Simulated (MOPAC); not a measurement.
# BiCl3 (SMILES [Cl][Bi]([Cl])[Cl]) at PM6-DH2 (COSMO chloroform)

What is the adiabatic singlet–triplet gap of BiCl3 at PM6-DH2 (COSMO chloroform)? 

The results are computed with MOPAC 23.2.5.

9 further runs of the same task are left out: 6 that didn't finish, 3 set aside as unsound or not needed.

### 1 Starting point

The species is BiCl3 (4 atoms), meant as a singlet with charge 0. As SMILES, `[Cl][Bi]([Cl])[Cl]`. Geometry: a GFN2-xTB relaxation, a rough one for these elements and not checked as a minimum. The run starts from this shape.

Bond lengths: Bi1–Cl2 2.472 Å, Bi1–Cl3 2.473 Å, Bi1–Cl4 2.473 Å. Angles: Cl2–Bi1–Cl3 94.1°, Cl2–Bi1–Cl4 94.1°, Cl3–Bi1–Cl4 94.1°.

### 2 An optimisation with harmonic vibrations at PM6-DH2 (COSMO chloroform)

File mol.xyz:

```xyz
4

Bi    -0.004840     0.005490     0.990730
Cl     2.091300    -0.029720    -0.319880
Cl    -1.018880     1.822170    -0.345220
Cl    -1.067580    -1.797940    -0.325630
```

File job.py:

```python
from ase.calculators.mopac import MOPAC
from ase.vibrations import Vibrations
from ase.optimize import BFGS
from ase.io import read

atoms = read("mol.xyz")
mopac = MOPAC(label="job", method="PM6-DH2", task="1SCF GRADIENTS EPS=4.71 AUX(PRECISION=9) THREADS=1", charge=0)
atoms.calc = mopac
opt = BFGS(atoms, trajectory="opt.traj")
done = opt.run(fmax=0.05, steps=80)
print("converged:", done)
energy = atoms.get_potential_energy()
print(f"heat of formation: {energy:.6f} eV")
print("dipole (e A):", atoms.get_dipole_moment().round(4))
print("final positions (A):")
for atom in atoms:
    print(f"{atom.symbol:2s} {atom.x:11.6f} {atom.y:11.6f} {atom.z:11.6f}")
vib = Vibrations(atoms, name="vib", delta=0.01)
vib.run()
vib.summary()
```

Started as:

```console
$ export ASE_MOPAC_COMMAND="mopac PREFIX.mop > /dev/null 2>&1"
$ python job.py
```

What it wrote:

```text
Step          Energy          fmax
BFGS:    0        -2.347015        1.760617
BFGS:    1        -2.426570        1.172570
BFGS:    2        -2.498680        0.088570
BFGS:    3        -2.499143        0.060786
BFGS:    4        -2.499379        0.088204
BFGS:    5        -2.499921        0.125246
BFGS:    6        -2.500167        0.114773
BFGS:    7        -2.500222        0.056301
BFGS:    8        -2.500223        0.011215
converged: True
heat of formation: -2.500223 eV
dipole (e A): [-0.0062  0.0056  1.1338]
final positions (A):
Bi   -0.004288    0.006113    1.044182
Cl    2.161386   -0.031944   -0.338410
Cl   -1.053690    1.882305   -0.363329
Cl   -1.103408   -1.856475   -0.342443
---------------------
  #    meV     cm^-1
---------------------
  0    2.4i     19.0i
  1    0.6i      4.7i
  2    0.4i      3.1i
  3    0.0i      0.3i
  4    0.9       7.3
  5    1.9      15.7
  6   12.0      96.9
  7   12.6     101.5
  8   12.9     103.7
  9   34.0     273.8
 10   34.0     274.3
 11   37.9     306.0
---------------------
Zero-point energy: 0.073 eV
```

The calculator wrote job.mop:

```
PM6-DH2 1SCF GRADIENTS EPS=4.71 AUX(PRECISION=9) THREADS=1 DISP RELSCF=0.0001 
Title: ASE calculation

 Bi -0.004287549306187763 1 0.006112805654342671 1 1.0441815660289615 1
 Cl 2.161385617519406 1 -0.03194430601282211 1 -0.3384099129837165 1
 Cl -1.0536904907983016 1 1.8823054972068562 1 -0.36332898758834586 1
 Cl -1.10340824208363 1 -1.856474648800193 1 -0.3324426277514032 1
```

Wall time 2.8 s (1 thread of Arm Neoverse N1, shared host).

### 3 The triplet at the same level

mol.xyz is that of step 2.

File run.py:

```python
from ase.calculators.mopac import MOPAC
from ase.vibrations import Vibrations
from ase.optimize import BFGS
from ase.io import read

atoms = read("mol.xyz")
mopac = MOPAC(label="job", method="PM6-DH2", task="1SCF GRADIENTS EPS=4.71 AUX(PRECISION=6) THREADS=1 UHF TRIPLET", charge=0)
atoms.calc = mopac
opt = BFGS(atoms, trajectory="opt.traj")
done = opt.run(fmax=0.05, steps=80)
print("converged:", done)
energy = atoms.get_potential_energy()
print(f"heat of formation: {energy:.6f} eV")
print("forces (eV/A):")
for sym, f in zip(atoms.get_chemical_symbols(), atoms.get_forces()):
    print(f"{sym:2s} {f[0]:10.5f} {f[1]:10.5f} {f[2]:10.5f}")
print("heat of formation (kcal/mol): %.4f" % (mopac.get_final_heat_of_formation() / 0.0433641153))
print("final positions (A):")
for atom in atoms:
    print(f"{atom.symbol:2s} {atom.x:11.6f} {atom.y:11.6f} {atom.z:11.6f}")
vib = Vibrations(atoms, name="vib", delta=0.01)
vib.run()
vib.summary()
```

Started as:

```console
$ export ASE_MOPAC_COMMAND="mopac PREFIX.mop > /dev/null 2>&1"
$ python run.py
```

What it wrote:

```text
Step          Energy          fmax
BFGS:    0         0.823617        2.626243
BFGS:    1         0.639066        2.217523
BFGS:    2         0.329545        1.339455
BFGS:    3         0.285607        0.938447
BFGS:    4         0.264941        0.727679
BFGS:    5         0.236377        0.507658
BFGS:    6         0.205810        0.352724
BFGS:    7         0.186184        0.168683
BFGS:    8         0.176802        0.049364
converged: True
heat of formation: 0.176802 eV
forces (eV/A):
Bi    0.03941   -0.01928    0.02263
Cl    0.00355    0.00376    0.01292
Cl   -0.01586    0.03408   -0.02324
Cl   -0.02711   -0.01856   -0.01231
heat of formation (kcal/mol): 4.0771
final positions (A):
Bi    0.076210   -0.147810    1.197406
Cl    2.168993   -0.024692   -0.343010
Cl   -1.131250    2.028506   -0.500554
Cl   -1.113953   -1.856004   -0.353842
---------------------
  #    meV     cm^-1
---------------------
  0    1.8i     14.5i
  1    1.5i     12.2i
  2    1.2i      9.9i
  3    0.3i      2.4i
  4    0.0       0.3
  5    0.4       3.4
  6    4.2      34.3
  7    5.5      44.3
  8    9.9      79.7
  9   11.6      93.7
 10   33.7     271.7
 11   36.6     295.5
---------------------
Zero-point energy: 0.051 eV
```

The calculator wrote job.mop:

```
PM6-DH2 1SCF GRADIENTS EPS=4.71 AUX(PRECISION=6) THREADS=1 UHF TRIPLET DISP RELSCF=0.0001 
Title: ASE calculation

 Bi 0.07620985353967304 1 -0.14781023234932764 1 1.197406065004901 1
 Cl 2.168993154867086 1 -0.024691838716161037 1 -0.34301035602667934 1
 Cl -1.1312500207267389 1 2.0285060824512424 1 -0.5005538788819224 1
 Cl -1.1139534496661636 1 -1.8560044609003585 1 -0.3438418110860503 1
```

Wall time 66 s (1 thread of Arm Neoverse N1, shared host).

### 4 What came out

At PM6-DH2 (COSMO chloroform):

```
                                                              quantity           value
                                            singlet: heat of formation  -57.7 kcal/mol
                                            triplet: heat of formation    4.1 kcal/mol
adiabatic energy of the triplet above the singlet (no zero-point term)        2.677 eV
```

In words: The adiabatic energy of the triplet above the singlet (no zero-point term) is 2.68 eV (62 kcal/mol).
